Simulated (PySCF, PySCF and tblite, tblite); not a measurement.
# C3H7F3O3Si2: conformers and averaged spectra, part 2 of 4

PySCF and tblite. Atoms count from 0.

### 3 GFN2-xTB relaxation, conformer 3

Job settings and geometry (Å):

```
{"job": {"xc": "GFN2-xTB", "basis": "xTB", "kind": "relax"}, "charge": 0, "multiplicity": 1}
C      3.406900     0.642000    -0.392800
O      2.581000    -0.322300     0.260700
C      1.313400    -0.387800    -0.187200
O      0.838300     0.312600    -1.098200
Si     0.127600    -1.637300     0.642400
O     -1.452000    -1.571300     0.086400
Si    -2.689100    -0.450900     0.079800
C     -2.235500     1.330800     0.010700
F     -1.225100     1.618700     0.865300
F     -1.855000     1.710900    -1.227600
F     -3.293300     2.116200     0.350500
H      2.983900     1.646000    -0.246700
H      3.479800     0.410300    -1.447100
H      4.400800     0.610800     0.050200
H      0.084800    -1.412500     2.109400
H      0.611400    -3.026700     0.444400
H     -3.468900    -0.731300     1.326500
H     -3.617800    -0.851900    -1.016800
```

Output:

```text
step      E/eV     max force
  0   -1086.73996    4.143
  1   -1087.00060    2.298
  2   -1087.11313    1.109
  3   -1087.16191    0.478
  4   -1087.19610    0.383
  5   -1087.22116    0.400
  6   -1087.24026    0.316
  7   -1087.25428    0.328
  8   -1087.26622    0.319
  9   -1087.27642    0.246
 10   -1087.28480    0.194
 11   -1087.29080    0.185
 12   -1087.29512    0.143
 13   -1087.29849    0.135
 14   -1087.30166    0.135
 15   -1087.30519    0.156
 16   -1087.30844    0.143
 17   -1087.31068    0.111
 18   -1087.31223    0.079
 19   -1087.31364    0.089
 20   -1087.31515    0.096
 21   -1087.31670    0.098
 22   -1087.31833    0.104
 23   -1087.32038    0.108
 24   -1087.32314    0.145
 25   -1087.32633    0.139
 26   -1087.32904    0.109
 27   -1087.33094    0.120
 28   -1087.33266    0.102
 29   -1087.33469    0.115
 30   -1087.33673    0.116
 31   -1087.33829    0.095
 32   -1087.33925    0.071
 33   -1087.33992    0.076
 34   -1087.34066    0.082
 35   -1087.34159    0.071
 36   -1087.34253    0.062
 37   -1087.34326    0.056
 38   -1087.34378    0.051
 39   -1087.34423    0.056
 40   -1087.34469    0.057
 41   -1087.34516    0.057
 42   -1087.34560    0.062
 43   -1087.34600    0.063
 44   -1087.34669    0.069
 45   -1087.34774    0.094
 46   -1087.34891    0.082
 47   -1087.34966    0.058
 48   -1087.35004    0.046
 49   -1087.35035    0.041
 50   -1087.35083    0.052
 51   -1087.35151    0.071
 52   -1087.35224    0.070
 53   -1087.35289    0.071
 54   -1087.35346    0.066
 55   -1087.35424    0.092
 56   -1087.35491    0.091
 57   -1087.35554    0.062
 58   -1087.35601    0.055
 59   -1087.35653    0.064
 60   -1087.35716    0.057
 61   -1087.35779    0.059
 62   -1087.35826    0.048
 63   -1087.35860    0.042
 64   -1087.35898    0.044
 65   -1087.35950    0.082
 66   -1087.36010    0.065
 67   -1087.36059    0.083
 68   -1087.36093    0.051
 69   -1087.36126    0.055
 70   -1087.36160    0.058
 71   -1087.36233    0.062
 72   -1087.36278    0.047
 73   -1087.36319    0.053
 74   -1087.36360    0.049
 75   -1087.36416    0.066
 76   -1087.36487    0.075
 77   -1087.36579    0.076
 78   -1087.36686    0.081
 79   -1087.36798    0.075
 80   -1087.36900    0.070
 81   -1087.36992    0.074
 82   -1087.37083    0.077
 83   -1087.37095    0.183
 84   -1087.37276    0.078
 85   -1087.37403    0.064
 86   -1087.37783    0.098
 87   -1087.37892    0.176
 88   -1087.38249    0.157
 89   -1087.38628    0.140
 90   -1087.39154    0.134
 91   -1087.39669    0.164
 92   -1087.40000    0.166
 93   -1087.40282    0.117
 94   -1087.40539    0.113
 95   -1087.40716    0.092
 96   -1087.41004    0.085
 97   -1087.41186    0.142
 98   -1087.41434    0.107
 99   -1087.41620    0.122
100   -1087.41810    0.134
101   -1087.42038    0.125
102   -1087.42281    0.136
103   -1087.42516    0.109
104   -1087.42734    0.090
105   -1087.42910    0.133
106   -1087.43084    0.143
107   -1087.43253    0.119
108   -1087.43398    0.082
109   -1087.43506    0.071
110   -1087.43613    0.101
111   -1087.43729    0.093
112   -1087.43868    0.109
113   -1087.43996    0.109
114   -1087.44131    0.120
115   -1087.44269    0.112
116   -1087.44411    0.119
117   -1087.44531    0.089
118   -1087.44625    0.078
119   -1087.44702    0.073
120   -1087.44777    0.064
121   -1087.44846    0.049
122   -1087.44912    0.060
123   -1087.44985    0.065
124   -1087.45069    0.077
125   -1087.45174    0.101
126   -1087.45300    0.101
127   -1087.45455    0.095
128   -1087.45635    0.111
129   -1087.45823    0.107
130   -1087.45977    0.102
131   -1087.46119    0.106
132   -1087.46251    0.114
133   -1087.46401    0.107
134   -1087.46557    0.109
135   -1087.46709    0.086
136   -1087.46841    0.081
137   -1087.46955    0.082
138   -1087.47040    0.098
139   -1087.47125    0.081
140   -1087.47254    0.082
141   -1087.47327    0.094
142   -1087.47456    0.062
143   -1087.47536    0.051
144   -1087.47604    0.058
145   -1087.47666    0.053
146   -1087.47720    0.061
147   -1087.47778    0.077
148   -1087.47842    0.071
149   -1087.47927    0.056
150   -1087.47974    0.057
151   -1087.47974    0.057
152   -1087.47994    0.031
153   -1087.48017    0.042
154   -1087.48029    0.037
155   -1087.48045    0.035
156   -1087.48057    0.025
157   -1087.48064    0.026
158   -1087.48075    0.030
159   -1087.48085    0.027
160   -1087.48094    0.018
161   -1087.48100    0.017
162   -1087.48105    0.023
163   -1087.48112    0.032
164   -1087.48120    0.032
165   -1087.48129    0.021
166   -1087.48135    0.023
167   -1087.48141    0.019
168   -1087.48148    0.025
169   -1087.48157    0.024
170   -1087.48166    0.025
171   -1087.48174    0.027
172   -1087.48181    0.023
173   -1087.48187    0.018
174   -1087.48194    0.017
175   -1087.48200    0.022
176   -1087.48205    0.025
177   -1087.48212    0.025
178   -1087.48222    0.023
179   -1087.48234    0.023
180   -1087.48246    0.021
181   -1087.48254    0.017
182   -1087.48259    0.017
183   -1087.48264    0.019
184   -1087.48270    0.019
185   -1087.48276    0.017
186   -1087.48280    0.013
187   -1087.48282    0.010
188   -1087.48284    0.010
189   -1087.48286    0.011
190   -1087.48289    0.013
191   -1087.48291    0.014
192   -1087.48293    0.014
193   -1087.48296    0.016
194   -1087.48299    0.014
195   -1087.48301    0.016
196   -1087.48303    0.016
197   -1087.48305    0.013
198   -1087.48307    0.010
199   -1087.48309    0.008
200   -1087.48310    0.006
201   -1087.48311    0.007
202   -1087.48312    0.007
203   -1087.48312    0.007
204   -1087.48313    0.006
205   -1087.48314    0.005
206   -1087.48314    0.006
207   -1087.48315    0.005
208   -1087.48315    0.004
209   -1087.48316    0.004
210   -1087.48316    0.004
```

Relaxing gained 0.743 eV and moved the atoms by 0.78 Å on average (rms).

GFN2-xTB relaxation, conformer 4:

Job settings and geometry (Å):

```
{"job": {"xc": "GFN2-xTB", "basis": "xTB", "kind": "relax"}, "charge": 0, "multiplicity": 1}
C      3.037300     1.174100     0.488600
O      1.809700     0.835600    -0.190500
C      1.873900    -0.367500    -0.835900
O      2.834900    -1.100900    -0.891000
Si     0.280800    -0.914300    -1.744300
O     -1.040500    -1.154100    -0.763800
Si    -1.757600    -0.382700     0.527600
C     -3.355600    -1.068800     1.101100
F     -3.243800    -2.369600     1.496500
F     -3.869000    -0.379900     2.154000
F     -4.305000    -1.042900     0.116200
H      2.877500     2.140100     0.981300
H      3.843400     1.275000    -0.219100
H      3.272600     0.431700     1.252400
H      0.485000    -2.159600    -2.521200
H     -0.116000     0.116700    -2.741200
H     -1.887400     1.052100     0.150200
H     -0.748800    -0.388700     1.627300
```

Output:

```text
step      E/eV     max force
  0   -1086.72598    4.298
  1   -1087.01628    1.259
  2   -1087.08865    0.691
  3   -1087.13070    0.446
  4   -1087.15129    0.503
  5   -1087.17554    0.350
  6   -1087.19593    0.331
  7   -1087.21408    0.313
  8   -1087.22669    0.291
  9   -1087.23947    0.228
 10   -1087.24918    0.243
 11   -1087.25582    0.205
 12   -1087.26023    0.160
 13   -1087.26389    0.162
 14   -1087.26759    0.137
 15   -1087.27237    0.195
 16   -1087.27809    0.190
 17   -1087.28378    0.239
 18   -1087.28940    0.211
 19   -1087.29623    0.218
 20   -1087.30494    0.270
 21   -1087.31451    0.249
 22   -1087.32301    0.236
 23   -1087.32915    0.180
 24   -1087.33404    0.202
 25   -1087.33871    0.183
 26   -1087.34173    0.102
 27   -1087.34341    0.098
 28   -1087.34473    0.107
 29   -1087.34639    0.112
 30   -1087.34846    0.105
 31   -1087.35041    0.089
 32   -1087.35180    0.083
 33   -1087.35281    0.069
 34   -1087.35379    0.075
 35   -1087.35491    0.077
 36   -1087.35614    0.091
 37   -1087.35735    0.099
 38   -1087.35850    0.079
 39   -1087.35965    0.074
 40   -1087.36078    0.070
 41   -1087.36176    0.074
 42   -1087.36253    0.074
 43   -1087.36323    0.069
 44   -1087.36407    0.065
 45   -1087.36528    0.071
 46   -1087.36621    0.072
 47   -1087.36683    0.060
 48   -1087.36724    0.054
 49   -1087.36769    0.047
 50   -1087.36824    0.058
 51   -1087.36888    0.052
 52   -1087.36948    0.057
 53   -1087.37002    0.056
 54   -1087.37054    0.059
 55   -1087.37100    0.055
 56   -1087.37135    0.040
 57   -1087.37135    0.040
 58   -1087.37148    0.034
 59   -1087.37177    0.041
 60   -1087.37193    0.068
 61   -1087.37226    0.049
 62   -1087.37266    0.055
 63   -1087.37302    0.048
 64   -1087.37333    0.050
 65   -1087.37367    0.057
 66   -1087.37395    0.041
 67   -1087.37417    0.044
 68   -1087.37436    0.041
 69   -1087.37460    0.053
 70   -1087.37486    0.049
 71   -1087.37507    0.052
 72   -1087.37526    0.054
 73   -1087.37551    0.051
 74   -1087.37586    0.073
 75   -1087.37624    0.064
 76   -1087.37653    0.040
 77   -1087.37671    0.042
 78   -1087.37690    0.046
 79   -1087.37718    0.067
 80   -1087.37751    0.062
 81   -1087.37780    0.042
 82   -1087.37807    0.053
 83   -1087.37839    0.057
 84   -1087.37885    0.071
 85   -1087.37943    0.065
 86   -1087.38003    0.058
 87   -1087.38059    0.060
 88   -1087.38116    0.078
 89   -1087.38090    0.298
 90   -1087.38216    0.067
 91   -1087.38262    0.055
 92   -1087.38378    0.066
 93   -1087.38419    0.069
 94   -1087.38556    0.078
 95   -1087.38621    0.058
 96   -1087.38685    0.185
 97   -1087.38714    0.167
 98   -1087.38792    0.060
 99   -1087.38832    0.087
100   -1087.38866    0.087
101   -1087.38894    0.078
102   -1087.38924    0.048
103   -1087.38950    0.072
104   -1087.38978    0.065
105   -1087.39012    0.076
106   -1087.39064    0.096
107   -1087.39121    0.043
108   -1087.39139    0.090
109   -1087.39176    0.116
110   -1087.39240    0.095
111   -1087.39281    0.075
112   -1087.39315    0.036
113   -1087.39320    0.149
114   -1087.39351    0.052
115   -1087.39365    0.039
116   -1087.39389    0.022
117   -1087.39393    0.015
118   -1087.39403    0.018
119   -1087.39411    0.024
120   -1087.39418    0.017
121   -1087.39425    0.018
122   -1087.39429    0.014
123   -1087.39432    0.012
124   -1087.39435    0.010
125   -1087.39437    0.009
126   -1087.39438    0.008
127   -1087.39439    0.008
128   -1087.39440    0.007
129   -1087.39442    0.008
130   -1087.39443    0.007
131   -1087.39443    0.008
132   -1087.39444    0.008
133   -1087.39445    0.009
134   -1087.39447    0.014
135   -1087.39450    0.016
136   -1087.39454    0.012
137   -1087.39457    0.012
138   -1087.39459    0.012
139   -1087.39462    0.012
140   -1087.39466    0.015
141   -1087.39473    0.020
142   -1087.39480    0.022
143   -1087.39488    0.024
144   -1087.39496    0.021
145   -1087.39504    0.024
146   -1087.39512    0.021
147   -1087.39518    0.018
148   -1087.39523    0.017
149   -1087.39527    0.016
150   -1087.39533    0.021
151   -1087.39541    0.022
152   -1087.39549    0.020
153   -1087.39556    0.020
154   -1087.39562    0.017
155   -1087.39568    0.020
156   -1087.39576    0.023
157   -1087.39584    0.029
158   -1087.39594    0.029
159   -1087.39603    0.029
160   -1087.39614    0.027
161   -1087.39628    0.035
162   -1087.39645    0.038
163   -1087.39662    0.030
164   -1087.39677    0.033
165   -1087.39684    0.048
166   -1087.39701    0.029
167   -1087.39703    0.074
168   -1087.39719    0.023
169   -1087.39728    0.021
170   -1087.39744    0.028
171   -1087.39757    0.036
172   -1087.39774    0.030
173   -1087.39792    0.031
174   -1087.39813    0.056
175   -1087.39831    0.035
176   -1087.39853    0.035
177   -1087.39883    0.043
178   -1087.39908    0.040
179   -1087.39936    0.043
180   -1087.39963    0.045
181   -1087.39993    0.041
182   -1087.40017    0.032
183   -1087.40035    0.033
184   -1087.40053    0.037
185   -1087.40074    0.050
186   -1087.40107    0.044
187   -1087.40159    0.059
188   -1087.40201    0.061
189   -1087.40241    0.058
190   -1087.40289    0.068
191   -1087.40329    0.069
192   -1087.40357    0.061
193   -1087.40391    0.047
194   -1087.40415    0.044
195   -1087.40440    0.052
196   -1087.40478    0.049
197   -1087.40519    0.039
198   -1087.40554    0.038
199   -1087.40577    0.038
200   -1087.40594    0.032
201   -1087.40609    0.025
202   -1087.40623    0.022
203   -1087.40634    0.028
204   -1087.40644    0.028
205   -1087.40655    0.024
206   -1087.40666    0.018
207   -1087.40673    0.013
208   -1087.40676    0.013
209   -1087.40679    0.013
210   -1087.40684    0.015
211   -1087.40691    0.022
212   -1087.40699    0.032
213   -1087.40706    0.029
214   -1087.40712    0.021
215   -1087.40716    0.014
216   -1087.40720    0.017
217   -1087.40724    0.016
218   -1087.40728    0.017
219   -1087.40733    0.018
220   -1087.40742    0.025
221   -1087.40756    0.033
222   -1087.40778    0.041
223   -1087.40808    0.048
224   -1087.40842    0.045
225   -1087.40877    0.041
226   -1087.40910    0.044
227   -1087.40941    0.041
228   -1087.40974    0.045
229   -1087.41012    0.048
230   -1087.41045    0.037
231   -1087.41069    0.030
232   -1087.41093    0.024
233   -1087.41111    0.026
234   -1087.41123    0.027
235   -1087.41132    0.022
236   -1087.41140    0.017
237   -1087.41149    0.032
238   -1087.41156    0.031
239   -1087.41162    0.017
240   -1087.41165    0.015
241   -1087.41168    0.012
242   -1087.41170    0.015
243   -1087.41172    0.011
244   -1087.41174    0.010
245   -1087.41176    0.009
246   -1087.41178    0.013
247   -1087.41181    0.017
248   -1087.41185    0.017
249   -1087.41189    0.016
250   -1087.41193    0.014
251   -1087.41197    0.017
252   -1087.41201    0.018
253   -1087.41205    0.016
254   -1087.41209    0.014
255   -1087.41212    0.010
256   -1087.41214    0.010
257   -1087.41215    0.009
258   -1087.41217    0.008
259   -1087.41218    0.008
260   -1087.41219    0.009
261   -1087.41220    0.010
262   -1087.41221    0.010
263   -1087.41223    0.010
264   -1087.41224    0.008
265   -1087.41224    0.004
266   -1087.41224    0.004
```

Relaxing gained 0.686 eV and moved the atoms by 0.68 Å on average (rms).

### 4 Shieldings, conformer 1: B3LYP/6-31G*

Job settings and geometry (Å):

```
{"job": {"xc": "B3LYP", "basis": "6-31G*", "kind": "nmr", "pop": true}, "charge": 0, "multiplicity": 1}
C      3.592191    -0.084991     0.189232
O      2.588825    -0.452211    -0.763719
C      1.332501    -0.240827    -0.434119
O      0.996911     0.247972     0.631898
Si    -0.027555    -0.732831    -1.703530
O     -1.285927    -0.281809    -0.793558
Si    -1.430509     0.381074     0.695527
C     -3.380440     0.476097     0.742531
F     -3.918636     1.208749    -0.254812
F     -3.985931    -0.728828     0.680767
F     -3.828152     1.044060     1.886780
H      4.547657    -0.314294    -0.274105
H      3.460420    -0.656626     1.109030
H      3.517437     0.978637     0.419730
H     -0.052631    -2.175482    -1.889795
H      0.050766     0.113838    -2.884195
H     -1.045569     1.781339     0.729657
H     -1.140116    -0.557548     1.765583
```

Output:

```text
coarse grid: 17368 points
cycle   1  E = -1222.4874725095  dE =  1.772e+00  |g| = 1.420e+00  |ddm| = 4.140e+00
cycle   2  E = -1221.6162427373  dE =  8.712e-01  |g| = 2.581e+00  |ddm| = 2.703e+00
cycle   3  E = -1222.8175057603  dE = -1.201e+00  |g| = 3.967e-01  |ddm| = 1.998e+00
cycle   4  E = -1222.8442814023  dE = -2.678e-02  |g| = 1.550e-01  |ddm| = 3.889e-01
cycle   5  E = -1222.8484452413  dE = -4.164e-03  |g| = 4.001e-02  |ddm| = 1.174e-01
cycle   6  E = -1222.8487291566  dE = -2.839e-04  |g| = 1.178e-02  |ddm| = 3.644e-02
cycle   7  E = -1222.8487538609  dE = -2.470e-05  |g| = 2.363e-03  |ddm| = 9.297e-03
cycle   8  E = -1222.8487549868  dE = -1.126e-06  |g| = 6.834e-04  |ddm| = 2.300e-03
final grid: 163520 points
cycle   9  E = -1222.7716957662  dE = -1.893e-05  |g| = 7.832e-03  |ddm| = 1.952e-02
cycle  10  E = -1222.7716846693  dE =  1.110e-05  |g| = 1.129e-02  |ddm| = 1.192e-02
cycle  11  E = -1222.7717070034  dE = -2.233e-05  |g| = 1.319e-03  |ddm| = 6.999e-03
cycle  12  E = -1222.7717073226  dE = -3.192e-07  |g| = 4.086e-04  |ddm| = 1.149e-03
cycle  13  E = -1222.7717073520  dE = -2.937e-08  |g| = 1.305e-04  |ddm| = 3.770e-04
cycle  14  E = -1222.7717073553  dE = -3.338e-09  |g| = 3.215e-05  |ddm| = 1.161e-04
cycle  15  E = -1222.7717073555  dE = -2.055e-10  |g| = 1.073e-05  |ddm| = 3.168e-05
converged SCF energy = -1222.7717073555

GIAO shielding tensors (ppm)
atom      isotropic    diamagn.    paramagn.     s11        s22        s33       span
  0 C      140.764     244.002    -103.238    111.751    128.079    182.461     70.710
  1 O      139.378     396.310    -256.931    -49.795    200.060    267.871    317.667
  2 C       13.238     258.126    -244.888    -70.244     19.022     90.937    161.181
  3 O     -100.702     400.526    -501.228   -408.460   -184.590    290.943    699.403
  4 Si     440.589     884.332    -443.743    379.730    429.478    512.561    132.831
  5 O      318.184     394.925     -76.740    280.723    311.953    361.876     81.153
  6 Si     444.185     881.701    -437.515    389.912    453.216    489.427     99.515
  7 C       61.372     257.186    -195.814     57.393     60.445     66.278      8.884
  8 F      272.637     473.363    -200.726    180.019    279.506    358.386    178.367
  9 F      272.598     473.381    -200.784    179.758    278.934    359.101    179.343
 10 F      281.227     472.160    -190.933    180.600    299.860    363.221    182.621
 11 H       28.701      27.935       0.766     25.238     27.639     33.226      7.988
 12 H       28.365      28.944      -0.579     24.775     26.746     33.575      8.801
 13 H       28.296      28.939      -0.643     24.703     26.746     33.439      8.736
 14 H       27.289      30.827      -3.537     23.343     25.736     32.790      9.447
 15 H       27.290      30.810      -3.520     23.345     25.736     32.790      9.445
 16 H       27.326      32.124      -4.798     23.194     27.106     31.677      8.482
 17 H       27.325      32.175      -4.851     23.171     27.159     31.644      8.473
```

It took 28 s on 1 thread of Arm Neoverse V2, shared host; peak memory 0.83 GiB.

In short: HOMO -7.53 eV, LUMO -1.08 eV; dipole 6.70 D.

### 5 Shieldings, conformer 2: B3LYP/6-31G*

Job settings and geometry (Å):

```
{"job": {"xc": "B3LYP", "basis": "6-31G*", "kind": "nmr", "pop": false}, "charge": 0, "multiplicity": 1}
C      1.654097     1.576206    -0.808900
O      1.028132     0.370996    -0.375343
C      1.673254    -0.402936     0.507783
O      2.768284    -0.147405     0.943128
Si     0.599760    -1.932288     0.958350
O     -0.750382    -1.792055     0.038933
Si    -1.671564    -0.824233    -0.859426
C     -1.974743     0.798224     0.187109
F     -3.274120     0.971783     0.509666
F     -1.304116     0.810079     1.357738
F     -1.610972     1.929259    -0.454926
H      0.888083     2.348037    -0.843722
H      2.077936     1.420570    -1.802178
H      2.446798     1.846659    -0.109036
H      0.201228    -1.890321     2.357671
H      1.228211    -3.168335     0.507109
H     -2.956356    -1.501651    -0.944349
H     -1.032290    -0.406270    -2.095638
```

Output:

```text
coarse grid: 17368 points
cycle   1  E = -1222.4683750831  dE =  1.741e+00  |g| = 1.449e+00  |ddm| = 4.158e+00
cycle   2  E = -1221.5027164082  dE =  9.657e-01  |g| = 2.684e+00  |ddm| = 2.811e+00
cycle   3  E = -1222.8113315789  dE = -1.309e+00  |g| = 4.307e-01  |ddm| = 2.103e+00
cycle   4  E = -1222.8435487266  dE = -3.222e-02  |g| = 1.599e-01  |ddm| = 4.252e-01
cycle   5  E = -1222.8479711608  dE = -4.422e-03  |g| = 4.280e-02  |ddm| = 1.277e-01
cycle   6  E = -1222.8483143008  dE = -3.431e-04  |g| = 1.224e-02  |ddm| = 4.073e-02
cycle   7  E = -1222.8483401647  dE = -2.586e-05  |g| = 3.056e-03  |ddm| = 9.953e-03
cycle   8  E = -1222.8483420844  dE = -1.920e-06  |g| = 7.343e-04  |ddm| = 2.789e-03
final grid: 163520 points
cycle   9  E = -1222.7733104751  dE = -2.270e-05  |g| = 7.840e-03  |ddm| = 2.121e-02
cycle  10  E = -1222.7732985770  dE =  1.190e-05  |g| = 1.150e-02  |ddm| = 1.212e-02
cycle  11  E = -1222.7733214149  dE = -2.284e-05  |g| = 1.612e-03  |ddm| = 7.356e-03
cycle  12  E = -1222.7733218829  dE = -4.680e-07  |g| = 4.447e-04  |ddm| = 1.340e-03
cycle  13  E = -1222.7733219193  dE = -3.639e-08  |g| = 1.242e-04  |ddm| = 4.197e-04
cycle  14  E = -1222.7733219224  dE = -3.034e-09  |g| = 3.509e-05  |ddm| = 1.179e-04
cycle  15  E = -1222.7733219226  dE = -2.483e-10  |g| = 1.051e-05  |ddm| = 3.239e-05
converged SCF energy = -1222.7733219226

GIAO shielding tensors (ppm)
atom      isotropic    diamagn.    paramagn.     s11        s22        s33       span
  0 C      146.615     246.150     -99.536    109.695    143.585    186.564     76.869
  1 O      138.124     400.908    -262.784    -57.052    213.907    257.518    314.570
  2 C       23.761     252.589    -228.829    -69.563     51.183     89.663    159.226
  3 O     -110.406     398.379    -508.786   -449.779   -215.545    334.105    783.884
  4 Si     440.080     883.083    -443.004    390.194    428.568    501.476    111.282
  5 O      312.353     395.090     -82.737    270.976    322.880    343.202     72.225
  6 Si     421.808     882.306    -460.498    390.946    423.107    451.372     60.425
  7 C       61.717     246.082    -184.365     59.911     61.202     64.037      4.126
  8 F      264.836     470.406    -205.570    170.423    272.960    351.125    180.702
  9 F      271.867     479.024    -207.156    172.743    289.264    353.596    180.853
 10 F      268.252     476.813    -208.561    178.139    275.427    351.190    173.051
 11 H       28.888      31.330      -2.442     23.517     30.197     32.951      9.434
 12 H       29.319      29.935      -0.616     24.878     27.257     35.823     10.946
 13 H       27.201      30.300      -3.099     23.310     26.653     31.640      8.330
 14 H       27.279      30.654      -3.376     23.773     25.752     32.311      8.538
 15 H       27.322      29.359      -2.037     23.316     25.698     32.953      9.637
 16 H       27.342      28.817      -1.474     23.625     25.694     32.708      9.083
 17 H       27.116      32.210      -5.094     24.554     25.503     31.290      6.736
```

It took 26 s on 1 thread of Arm Neoverse V2, shared host; peak memory 0.89 GiB.

This run: HOMO -7.33 eV, LUMO -0.54 eV; dipole 2.01 D.

(Part 2 of 4 ends here.)
